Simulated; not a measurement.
# Ga2TeAs2: one candidate of a structure search, part 3 of 3

Aim: relax a trial structure of Ga2TeAs2 and see where it ends.

DFT PBE, scalar-relativistic, plane waves, PAW.

**4. Relaxation on the finer mesh**

The end of the coarse run is made exact in the group found at a tolerance of 0.06 Å and reduced to its primitive cell.

Input file input.yaml:

```yaml
crystal:
  lattice:
    - [4.9569004942, 0.0, 0.0]
    - [-2.4784502471, 4.292801752, 0.0]
    - [0.0, 0.0, 5.5487058921]
  atoms:
    - { symbol: Ga, position: [0.3333333333, 0.6666666667, 0.585544472] }
    - { symbol: Ga, position: [0.6666666667, 0.3333333333, 0.585544472] }
    - { symbol: Te, position: [0.0, 0.0, 0.4448368935] }
    - { symbol: As, position: [0.3333333333, 0.6666666667, 0.0556503012] }
    - { symbol: As, position: [0.6666666667, 0.3333333333, 0.0556503012] }
basis:
  ecutwfc: 420
kpoints:
  mp_grid: { grid: [12, 12, 8] }
hamiltonian:
  xc: pbe
scf:
  occupations: { method: gaussian, width: 0.1 }
output:
  forces: true
  stress: true
  eigenvalues: true
  write_density: true
  write_potential: true
  elf: true
  volumetric_format: npy
relax:
  adjacent_minimum: "off"
  f_tol: 0.01
  max_steps: 80
  cell: { stress_tol: 0.05 }
```

Run with:

```console
> dft run input.yaml --threads 1 --pin off --max-ram 2560MiB --backend cpu --events-out ev --progress --plain --runs-dir out
```

The program printed:

```text
Warning: RAYON_NUM_THREADS=1 ignored (pool sized by the plan → 1); use --threads N
Engine: dft, x86_64-unknown-linux-gnu
Pseudopotentials: kind: paw
Pseudopotential: Ga, paw, valence charge 13, recommended cutoff 420 eV (normal), Ga.paw
Pseudopotential: Te, paw, valence charge 16, recommended cutoff 420 eV (normal), Te.paw
Pseudopotential: As, paw, valence charge 15, recommended cutoff 420 eV (normal), As.paw
Functional definition: PBE
  parameter kappa = 0.804
  parameter beta = 0.06672455060314922
  exchange = pbe_x(kappa = kappa, mu = beta*pi^2/3)
  correlation = pbe_c(beta = beta)
Crystal: 5 atoms, lattice volume = 118.071 Å³
Basis set: ecut = 420 eV, 2329 PW (Γ), exchange–correlation on 72×72×80 points (8 copies of the dense FFT grid, shifted against one another)
Bands: 44, of which v1, the nominal top of the filled ones, is band 36 counted from 1 (35 counted from 0)
Symmetry: 12 space group operations
Space group: P6mm (ITA 183), of the structure as read, at distance tolerance 4.9e-5 Å
k-points: 95 of 1152 (time reversal used)
Non-local potential: Ga, projectors of the file, l = 0: 2, l = 1: 2, l = 2: 3, l = 3: 1
Non-local potential: Te, projectors of the file, l = 0: 2, l = 1: 2, l = 2: 2, l = 3: 2
Non-local potential: As, projectors of the file, l = 0: 2, l = 1: 2, l = 2: 3, l = 3: 1
PAW form: soft (Blöchl's): semilocal exchange-correlation on the pseudo side does not see the compensation charge
PAW one-centre angular grid: Ga, 590 points (default); XC on 64 Gauss nodes
PAW one-centre angular grid: Te, 590 points (default); XC on 64 Gauss nodes
PAW one-centre angular grid: As, 590 points (default); XC on 64 Gauss nodes
Initial density: superposition of atomic densities (neutral atoms: chi_scale 0, normalization atom), corrected by the library's trained network
Initial wavefunctions: pseudopotential atomic-orbital guess
Functional: x = pbe(κ = 0.804, μ = 0.2195149727645171), c = pbe(β = 0.06672455060314922)
SCF iter   1: F=—  HF=-24257.574430 eV  |F-HF|=—  |Δ(HF+E_count)|=         —  Δρ=1.94e-3  dr2=7.84e-3  ethr=1.77e-3  ⟨swp⟩=7.0  Hψ=16287  notcnv=0  defer=7
preconditioner: auto → LDOS  [metal: Δε(μ)=0.008 eV  Ē_g=13.150 eV  σ=0.100 eV  W_gap=0.04  n_scr=22 (ndim 8)  ℏωp=22.1 eV  f_vac=0.041  D(μ)=2.04/eV (n_scr^D=8)  β→1.0]
SCF iter   2: F=—  HF=-24257.572113 eV  |F-HF|=—  |Δ(HF+E_count)|=   2.32e-3  Δρ=1.14e-3  dr2=1.99e-3  ethr=1.09e-5  ⟨swp⟩=2.0  Hψ=8389  notcnv=0  defer=7
SCF iter   3: F=—  HF=-24257.571612 eV  |F-HF|=—  |Δ(HF+E_count)|=   5.02e-4  Δρ=3.36e-4  dr2=2.81e-4  ethr=2.76e-6  ⟨swp⟩=2.0  Hψ=7422  notcnv=0  defer=7
SCF iter   4: F=—  HF=-24257.571513 eV  |F-HF|=—  |Δ(HF+E_count)|=   9.85e-5  Δρ=1.05e-4  dr2=1.50e-5  ethr=3.90e-7  ⟨swp⟩=2.0  Hψ=5991  notcnv=0  defer=7
SCF iter   5: F=—  HF=-24257.571518 eV  |F-HF|=—  |Δ(HF+E_count)|=   5.19e-6  Δρ=3.64e-5  dr2=1.11e-6  ethr=2.08e-8  ⟨swp⟩=2.0  Hψ=7418  notcnv=0  defer=7
SCF iter   6: F=—  HF=-24257.571518 eV  |F-HF|=—  |Δ(HF+E_count)|=   4.18e-9  Δρ=1.04e-5  dr2=1.90e-7  ethr=1.54e-9  ⟨swp⟩=2.0  Hψ=6000  notcnv=0  defer=7
SCF iter   7: F=-24257.571518 eV  HF=-24257.571518 eV  |F-HF|=1.41e-8  |Δ(HF+E_count)|=   6.78e-8  Δρ=4.01e-6  dr2=1.53e-8  ethr=1.39e-10  ⟨swp⟩=13.2  Hψ=28870  notcnv=0
SCF 1 converged in 7 iterations: F = -24257.571518 eV  dr2 = 1.53e-8
relax step   1: F+E_penalty+E_count = -24257.57151839 eV  Δ(F+E_penalty+E_count) = +0.000e0 eV  max|allowed force component| = 5.655e-2 eV/Å  Δτ_max = 0.0000 Å  P = -0.297 GPa  Ω = 118.071 Å³  (7 SCF iters, dr2 threshold 1.00e-7 eV, accepted)
Crystal: 5 atoms, lattice volume = 117.310 Å³
Basis set: ecut = 420 eV, 2305 PW (Γ), exchange–correlation on 72×72×80 points (8 copies of the dense FFT grid, shifted against one another)
Initial density: handed on by an earlier stage of this run
Initial wavefunctions: those handed on with the density
iter 1 solved again at ethr=6.96e-7 eV; its pass at ethr=3.10e-3 eV (dr2=5.01e-4 eV) is discarded
SCF iter   1: F=—  HF=-24257.573888 eV  |F-HF|=—  |Δ(HF+E_count)|=         —  Δρ=6.91e-4  dr2=4.69e-4  ethr=6.96e-7  ⟨swp⟩=2.5  Hψ=19293  notcnv=0
preconditioner: auto → LDOS  [metal: Δε(μ)=0.021 eV  Ē_g=13.191 eV  σ=0.100 eV  W_gap=0.12  n_scr=22 (ndim 8)  ℏωp=22.2 eV  f_vac=0.040  D(μ)=2.01/eV (n_scr^D=8)  β→1.0]
SCF iter   2: F=—  HF=-24257.573871 eV  |F-HF|=—  |Δ(HF+E_count)|=   1.76e-5  Δρ=4.04e-4  dr2=2.84e-4  ethr=6.52e-7  ⟨swp⟩=2.0  Hψ=7620  notcnv=0
SCF iter   3: F=—  HF=-24257.573785 eV  |F-HF|=—  |Δ(HF+E_count)|=   8.52e-5  Δρ=1.00e-4  dr2=1.69e-5  ethr=3.95e-7  ⟨swp⟩=2.0  Hψ=7620  notcnv=0
SCF iter   4: F=—  HF=-24257.573782 eV  |F-HF|=—  |Δ(HF+E_count)|=   3.25e-6  Δρ=2.11e-5  dr2=5.98e-7  ethr=2.35e-8  ⟨swp⟩=2.0  Hψ=7619  notcnv=0
SCF iter   5: F=-24257.573782 eV  HF=-24257.573782 eV  |F-HF|=1.30e-8  |Δ(HF+E_count)|=   7.17e-8  Δρ=6.63e-6  dr2=5.18e-8  ethr=5.71e-10  ⟨swp⟩=11.0  Hψ=30714  notcnv=0
SCF 2 converged in 5 iterations: F = -24257.573782 eV  dr2 = 5.18e-8
relax step   2: F+E_penalty+E_count = -24257.57378221 eV  Δ(F+E_penalty+E_count) = -2.264e-3 eV  max|allowed force component| = 1.932e-2 eV/Å  Δτ_max = 0.0248 Å  P = +0.112 GPa  Ω = 117.310 Å³  energy of the carried Pulay correction = +1.511e-4 eV  (5 SCF iters, dr2 threshold 4.11e-7 eV, accepted)
Crystal: 5 atoms, lattice volume = 117.785 Å³
iter 1 solved again at ethr=5.86e-7 eV; its pass at ethr=3.10e-3 eV (dr2=4.22e-4 eV) is discarded
SCF iter   1: F=—  HF=-24257.574243 eV  |F-HF|=—  |Δ(HF+E_count)|=         —  Δρ=5.79e-4  dr2=4.14e-4  ethr=5.86e-7  ⟨swp⟩=2.2  Hψ=18844  notcnv=0
preconditioner: auto → LDOS  [metal: Δε(μ)=0.018 eV  Ē_g=13.177 eV  σ=0.100 eV  W_gap=0.10  n_scr=22 (ndim 8)  ℏωp=22.2 eV  f_vac=0.041  D(μ)=2.05/eV (n_scr^D=8)  β→1.0]
SCF iter   2: F=—  HF=-24257.574199 eV  |F-HF|=—  |Δ(HF+E_count)|=   4.44e-5  Δρ=2.97e-4  dr2=1.60e-4  ethr=5.76e-7  ⟨swp⟩=2.0  Hψ=7619  notcnv=0
SCF iter   3: F=—  HF=-24257.574147 eV  |F-HF|=—  |Δ(HF+E_count)|=   5.17e-5  Δρ=8.93e-5  dr2=1.44e-5  ethr=2.22e-7  ⟨swp⟩=2.0  Hψ=7619  notcnv=0
SCF iter   4: F=—  HF=-24257.574158 eV  |F-HF|=—  |Δ(HF+E_count)|=   1.10e-5  Δρ=1.64e-5  dr2=4.02e-7  ethr=2.00e-8  ⟨swp⟩=2.0  Hψ=7619  notcnv=0
SCF iter   5: F=-24257.574158 eV  HF=-24257.574158 eV  |F-HF|=2.94e-8  |Δ(HF+E_count)|=   4.17e-9  Δρ=5.25e-6  dr2=4.42e-8  ethr=6.98e-11  ⟨swp⟩=10.3  Hψ=30702  notcnv=0
SCF 3 converged in 5 iterations: F = -24257.574158 eV  dr2 = 4.42e-8
relax step   3: F+E_penalty+E_count = -24257.57415805 eV  Δ(F+E_penalty+E_count) = -3.758e-4 eV  max|allowed force component| = 1.133e-2 eV/Å  Δτ_max = 0.0126 Å  P = -0.007 GPa  Ω = 117.785 Å³  energy of the carried Pulay correction = +5.669e-5 eV  (5 SCF iters, dr2 threshold 5.03e-8 eV, accepted)
[... 9 lines left out ...]
relax step   4: F+E_penalty+E_count = -24257.57432895 eV  Δ(F+E_penalty+E_count) = -1.709e-4 eV  max|allowed force component| = 9.514e-3 eV/Å  Δτ_max = 0.0031 Å  P = -0.019 GPa  Ω = 117.857 Å³  energy of the carried Pulay correction = +4.236e-5 eV  (5 SCF iters, dr2 threshold 1.97e-8 eV, accepted)
[... 14 lines left out ...]
relax step   5: F+E_penalty+E_count = -24257.57404050 eV  Δ(F+E_penalty+E_count) = +2.885e-4 eV  max|allowed force component| = 3.577e-2 eV/Å  Δτ_max = 0.0245 Å  P = +0.082 GPa  Ω = 117.876 Å³  energy of the carried Pulay correction = +3.853e-5 eV  (9 SCF iters, rejected (line search))
[... 13 lines left out ...]
relax step   6: F+E_penalty+E_count = -24257.57453645 eV  Δ(F+E_penalty+E_count) = -2.075e-4 eV  max|allowed force component| = 4.906e-3 eV/Å  Δτ_max = 0.0083 Å  P = -0.007 GPa  Ω = 117.929 Å³  energy of the carried Pulay correction = +2.818e-5 eV  (9 SCF iters, accepted)
Initial wavefunctions: pseudopotential atomic-orbital guess (no wavefunctions were taken with the density)
iter 1 solved again at ethr=1.90e-7 eV; its pass at ethr=3.10e-3 eV (dr2=1.37e-4 eV) is discarded
SCF iter   1: F=—  HF=-24257.574368 eV  |F-HF|=—  |Δ(HF+E_count)|=         —  Δρ=9.75e-5  dr2=2.41e-7  ethr=1.90e-7  ⟨swp⟩=3.1  Hψ=26682  notcnv=0
preconditioner: auto → LDOS  [metal: Δε(μ)=0.019 eV  Ē_g=13.175 eV  σ=0.100 eV  W_gap=0.11  n_scr=22 (ndim 8)  ℏωp=22.2 eV  f_vac=0.041  D(μ)=2.01/eV (n_scr^D=8)  β→1.0]
SCF iter   2: F=—  HF=-24257.574491 eV  |F-HF|=—  |Δ(HF+E_count)|=   1.23e-4  Δρ=1.27e-6  dr2=1.65e-9  ethr=3.35e-10  ⟨swp⟩=2.2  Hψ=7685  notcnv=0
SCF iter   3: F=—  HF=-24257.574491 eV  |F-HF|=—  |Δ(HF+E_count)|=  9.39e-10  Δρ=1.54e-6  dr2=1.54e-9  ethr=1.00e-12  ⟨swp⟩=9.6  Hψ=26732  notcnv=0
SCF iter   4: F=—  HF=-24257.574491 eV  |F-HF|=—  |Δ(HF+E_count)|=   1.94e-9  Δρ=2.66e-7  dr2=7.47e-11  ethr=2.13e-12  ⟨swp⟩=2.0  Hψ=7143  notcnv=0
SCF iter   5: F=-24257.574491 eV  HF=-24257.574491 eV  |F-HF|=1.46e-11  |Δ(HF+E_count)|=  5.46e-11  Δρ=5.17e-8  dr2=5.08e-12  ethr=1.00e-12  ⟨swp⟩=6.0  Hψ=19721  notcnv=0
SCF 7 converged in 5 iterations: F = -24257.574491 eV  dr2 = 5.08e-12
relax step   7: F+E_penalty+E_count = -24257.57449140 eV  Δ(F+E_penalty+E_count) = +4.505e-5 eV  max|allowed force component| = 4.901e-3 eV/Å  Δτ_max = 0.0000 Å  P = -0.006 GPa  Ω = 117.929 Å³  stress off target by 1.72e-2 GPa  SCF on the basis re-selected at this cell (its energy is not comparable with the rows above)  (5 SCF iters)
basis re-selected at this cell: Δ(F+E_penalty+E_count) = +4.505e-5 eV, ΔP = +0.000 GPa vs the last step (what re-selecting the basis moved, of the pressure what is left beyond the Pulay correction that the steps carried, after the strain that the cell walked since its last selection, with what the two solves' SCF thresholds leave and, on support functions, any second-order correction that the steps lacked; it is no measure of the basis error at this ecutwfc). This SCF's stress stands 1.72e-2 GPa from its target on what of the cell is left free (relax.cell.stress_tol is 5.00e-2 GPa) and its largest allowed force component is 4.90e-3 eV/Å (relax.f_tol is 1.00e-2 eV/Å): within both
SCF converged after 5 iterations
Free energy (F): -24257.574491 eV
Harris-Foulkes:  -24257.574491 eV  (|F-HF|=1.46e-11)
Internal energy: -24257.564460 eV  (E = F + TS)
E sigma→0 (E₀):  -24257.569476 eV
Entropy (-TS):   -0.010031 eV (-2.006 meV/atom)
Fermi energy:    9.317692 eV
--- Per-component energies (eV) ---
  E_band       = -839.503560
  E_kinetic    = 612.495067
  E_local      = -8547.311627  (includes V_loc(G=0)·N_el)
  E_nonlocal   = -806.899465
  E_hartree    = 4502.636048
  E_xc         = -420.157270
  E_vxc        = -377.027774  (∫ρ·V_xc dr)
  E_paw        = -12302.931279  (= ΣΔE_a)
  E_vpaw       = -726.031560  (= ΣTr[D̂ρ^β])
  E_aug_tail   = -0.000404  (compensation charges beyond the density's cutoff)
  E_ewald      = -7295.395530
  E_smearing   = -0.010031  (= −TS)
  E_closure    = 0.000000  (closes the sum)
  Σ components = -24257.574491   (vs F -24257.574491, Δ=0.00e0)
--- Forces (eV/Å), atoms counted from 1 ---
  atom   1  Ga    -0.00000000    -0.00000000     0.00490126
  atom   2  Ga     0.00000000     0.00000000     0.00490126
  atom   3  Te     0.00000000    -0.00000000    -0.00226601
  atom   4  As     0.00000000     0.00000000    -0.00376777
  atom   5  As     0.00000000    -0.00000000    -0.00376777
  max |Σ_I F_I| component: 9.65e-7 eV/Å
--- Stress (GPa, compression-positive) ---
       -0.001099       0.000000      -0.000000
        0.000000      -0.001099       0.000000
       -0.000000       0.000000      -0.017201
  P = ⅓ Tr σ = -0.0065 GPa (-0.065 kbar)
--- Band table (eV; the first three rows and the last of 95) ---
  k-point 0: bands = ["-27.9552", "-27.9552", "-27.8093", "-27.8093", "-27.7622", "-26.6301", "-26.6301", "-26.6106", "-26.6106", "-26.5808", "-26.5808", "-26.5752", "-26.5693", "-26.5693", "-26.5523", "-5.8193", "-5.7636", "-5.7636", "-5.7114", "-5.7114", "-5.7100", "-5.7100", "-5.6416", "-5.6255", "-5.6255", "-3.9140", "-1.6588", "0.9241", "2.9426", "5.4557", "6.0024", "6.0024", "6.1018", "6.1018", "7.8845", "8.5489", "9.0247", "9.4392", "9.4392", "10.7239", "10.7239", "14.2378", "14.7221", "14.7221"]
  k-point 1: bands = ["-27.9552", "-27.9552", "-27.8093", "-27.8093", "-27.7622", "-26.6301", "-26.6301", "-26.6106", "-26.6106", "-26.5808", "-26.5808", "-26.5752", "-26.5693", "-26.5693", "-26.5522", "-5.8175", "-5.7636", "-5.7636", "-5.7116", "-5.7116", "-5.7100", "-5.7100", "-5.6403", "-5.6256", "-5.6256", "-3.8589", "-1.7890", "0.9324", "2.9709", "5.6565", "6.0479", "6.0479", "6.1244", "6.1244", "7.2645", "8.9624", "9.2791", "9.2791", "9.3626", "10.5782", "10.5782", "14.2661", "14.9953", "14.9953"]
  k-point 2: bands = ["-27.9552", "-27.9552", "-27.8093", "-27.8093", "-27.7622", "-26.6301", "-26.6301", "-26.6106", "-26.6106", "-26.5808", "-26.5808", "-26.5752", "-26.5693", "-26.5693", "-26.5522", "-5.8132", "-5.7636", "-5.7636", "-5.7121", "-5.7121", "-5.7100", "-5.7100", "-5.6371", "-5.6258", "-5.6258", "-3.6970", "-2.1192", "0.9531", "3.0303", "6.1705", "6.1705", "6.1737", "6.1813", "6.1813", "6.6167", "8.8698", "8.9132", "8.9132", "10.2670", "10.2670", "10.5810", "13.3748", "15.6721", "15.6721"]
  k-point 94: bands = ["-27.9551", "-27.9551", "-27.8093", "-27.8093", "-27.7620", "-26.6425", "-26.6230", "-26.6230", "-26.5979", "-26.5820", "-26.5750", "-26.5750", "-26.5681", "-26.5609", "-26.5609", "-5.9012", "-5.7823", "-5.7823", "-5.7365", "-5.6774", "-5.6774", "-5.6475", "-5.6475", "-5.6133", "-5.5825", "-2.1032", "-1.4832", "-1.4832", "1.6427", "1.6427", "4.4759", "8.0418", "8.0418", "8.0519", "9.1653", "9.1653", "10.0355", "10.7358", "10.7358", "11.6649", "11.6649", "13.6608", "15.2485", "15.6676"]
--- Relaxed structure (6 steps of the walk, 5 accepted, 1 SCFs on fresh bases) ---
  F+E_penalty+E_count = -24257.57449140 eV   max|allowed force component| = 4.901e-3 eV/Å   (the final SCF, on the basis selected at the relaxed cell)
  cell:  # Å, volume = 117.9286 Å³
    - [4.9302513951358, 4.151405528815956e-33, 2.0757027644079785e-33]
    - [-2.4651256975679, 4.269722955231273, 1.2372504505978003e-33]
    - [-3.6305021191566213e-35, 5.808803390650613e-34, 5.602095721163566]
  atoms:
    - { symbol: Ga, position: [0.3333333333333333, 0.6666666666666666, 0.5875027738534209] }
    - { symbol: Ga, position: [0.6666666666666666, 0.3333333333333333, 0.5875027738534209] }
    - { symbol: Te, position: [1.3564026755805974e-34, 4.486417159814025e-36, 0.4495082906366863] }
    - { symbol: As, position: [0.3333333333333333, 0.6666666666666666, 0.05135630077823588] }
    - { symbol: As, position: [0.6666666666666666, 0.3333333333333333, 0.05135630077823588] }
```

Run time: 5.6 min. Hardware: 1 thread of Intel Xeon Platinum 8375C at 2.90GHz (Ice Lake), shared host; peak memory 0.72 GiB.

Relaxation path:

```
step  energy from step 1 (eV/cell)  largest force component (eV/Å)  pressure (GPa)  volume (Å³)
   1                        0.0000                          0.0565           -0.30       118.07
   2                       -0.0023                          0.0193            0.11       117.31
   3                       -0.0026                          0.0113           -0.01       117.78
   4                       -0.0028                          0.0095           -0.02       117.86
   5                       -0.0025                          0.0358            0.08       117.88
   6                       -0.0030                          0.0049           -0.01       117.93
   7                       -0.0030                          0.0049           -0.01       117.93
```

Step 1 is the start. Step 7 repeats the geometry before it on a plane-wave basis chosen anew for that cell, so its energy need not be comparable with the rows above. Step 5 was tried and not accepted.

|  | before | after | change |
| --- | --- | --- | --- |
| a (Å) | 4.957 | 4.930 | -0.5 % |
| b (Å) | 4.957 | 4.930 | -0.5 % |
| c (Å) | 5.549 | 5.602 | +1.0 % |
| volume (Å³/atom) | 23.61 | 23.59 | -0.1 % |
| shortest distance (Å) | 2.608 | 2.599 | -0.4 % |
| space group (0.01 Å) | P6mm | P6mm | same |

The run keeps the 12 symmetry operations of the start, so it could not have lowered the symmetry.

Density in a lattice plane of the grid's cell (edges 4.93 and 5.60 Å, at 0.333 of the third edge), which holds Ga and As.

Ten even steps from ' ' (0.05 e/Å³) to '@' (38.49 e/Å³):
```
                              ..            
                                            
                                            
                                            
                                            
                                            
                          ..::--..          
                          --%%@@==..        
                          ::**##--          
                            ....            
                                            
                                            
                                            
                                            
                                            
                                            
                            ....            
                          ::====::          
                          --**##==..        
                          ..--==::          
```
Columns run along the first of these edges and rows up along the second, over one cell in 22 and 20 even steps from the bottom left corner. Atoms in the plane (fractional): Ga at (0.67, 0.59), As at (0.67, 0.05).

ELF in the same plane.

Values, 12 rows by 10 columns:
```
0.18 0.20 0.22 0.18 0.31 0.58 0.65 0.64 0.62 0.42
0.08 0.09 0.10 0.08 0.15 0.44 0.66 0.68 0.54 0.23
0.10 0.11 0.12 0.10 0.15 0.32 0.34 0.34 0.34 0.21
0.21 0.24 0.25 0.22 0.26 0.28 0.14 0.10 0.27 0.27
0.34 0.39 0.39 0.35 0.34 0.26 0.01 0.16 0.19 0.30
0.36 0.44 0.46 0.39 0.33 0.28 0.17 0.13 0.27 0.32
0.28 0.40 0.42 0.32 0.22 0.29 0.29 0.29 0.30 0.24
0.15 0.26 0.29 0.18 0.11 0.20 0.36 0.38 0.26 0.12
0.09 0.13 0.14 0.10 0.12 0.43 0.66 0.68 0.54 0.19
0.17 0.17 0.18 0.17 0.33 0.64 0.67 0.64 0.68 0.46
0.30 0.31 0.33 0.30 0.49 0.64 0.30 0.27 0.60 0.57
0.30 0.33 0.35 0.30 0.48 0.62 0.33 0.24 0.60 0.55
```
Columns run along the first of these edges and rows up along the second, over one cell in 10 and 12 even steps from the bottom left corner. Atoms in the plane (fractional): Ga at (0.67, 0.59), As at (0.67, 0.05).

Both are smooth fields of the valence electrons: close to the nuclei they are not physical.

The highest ELF values outside the cores: 0.81 beside Te, off the lines to its neighbours, 1.4 Å from Te; 0.73 in the shell around As, 0.9 Å from As; 0.70 on the As–Ga line, 1.1 Å from As.

**5. Changing settings: mp_grid.grid [10, 10, 6], scf.algorithm density_mixing, preconditioner ldos**

Input file input.yaml:

```yaml
crystal:
  lattice:
    - [4.9302513951, 0.0, 0.0]
    - [-2.4651256976, 4.2697229552, 0.0]
    - [0.0, 0.0, 5.6020957212]
  atoms:
    - { symbol: Ga, position: [0.3333333333, 0.6666666667, 0.5875027739] }
    - { symbol: Ga, position: [0.6666666667, 0.3333333333, 0.5875027739] }
    - { symbol: Te, position: [0.0, 0.0, 0.4495082906] }
    - { symbol: As, position: [0.3333333333, 0.6666666667, 0.0513563008] }
    - { symbol: As, position: [0.6666666667, 0.3333333333, 0.0513563008] }
basis:
  ecutwfc: 420
kpoints:
  mp_grid: { grid: [10, 10, 6] }
hamiltonian:
  xc: pbe
scf:
  occupations: { method: gaussian, width: 0.1 }
  algorithm: density_mixing
  mixing: { preconditioner: ldos }
output:
  forces: true
  eigenvalues: true
  stress: true
```

Run with:

```console
> dft run input.yaml --threads 1 --pin off --max-ram 2560MiB --backend cpu --events-out ev --progress --plain --runs-dir out
```

The program printed (excerpt; [...] marks lines left out):

```text
Warning: RAYON_NUM_THREADS=1 ignored (pool sized by the plan → 1); use --threads N
[...]
[... 5 set-up lines as earlier in the session ...]
[...]
Crystal: 5 atoms, lattice volume = 117.929 Å³
[...]
  atom   2  Ga     0.00000000     0.00000000    -0.02064135
  atom   3  Te     0.00000000     0.00000000     0.04279481
  atom   4  As     0.00000000     0.00000000    -0.00075109
  atom   5  As     0.00000000    -0.00000000    -0.00075109
[...]
--- Stress (GPa, compression-positive) ---
        0.025276       0.000000       0.000000
       -0.000000       0.025276       0.000000
        0.000000      -0.000000       0.167069
  P = ⅓ Tr σ = 0.0725 GPa (0.725 kbar)
--- Band table (eV; the first three rows and the last of 56) ---
[...]
```

Wall time 27 s (1 thread of Intel Xeon Platinum 8375C at 2.90GHz (Ice Lake), shared host); peak memory 0.56 GiB.

```
    run     ending  energy change  pressure (GPa)  gap (eV)  force (eV/Å)  cycles     time
 step 4  converged              0             0.0      0.00          0.00       -  5.6 min
variant  converged  -1.8 meV/atom             0.1      0.00          0.04       7     27 s
```

Changing the k-point mesh, solver and mixing moves the energy by -1.8 meV/atom, and the largest force goes from 0.00 to 0.04 eV/Å. Sampling errors of the energy have no fixed sign. Mixing and thresholds change the path, not the converged energy, so the shift is the mesh's.

**6. Summary of results**

This closing draws on all 3 parts. Changes of volume or cell count from the first structure of part 1.

| quantity | value |
| --- | --- |
| symmetry at the end (tolerance 0.05 Å) | space group P6mm (No. 183) |
| conventional cell | a = 4.930 Å, b = 4.930 Å, c = 5.602 Å, α = 90.00°, β = 90.00°, γ = 120.00° |
| volume | 23.59 Å³/atom |
| energy over the elements | +0.14 eV/atom |
| gap on the mesh | none (metal) |

What this shows: The space group P6mm (No. 183) is kept, and the volume per atom shrinks by 5.9 % from the first guess. The formation energy is positive, so the separate elements lie lower. No finished test with a distortion of lower symmetry is shown, so the end may be a saddle point. The runs treat Te without spin-orbit coupling.
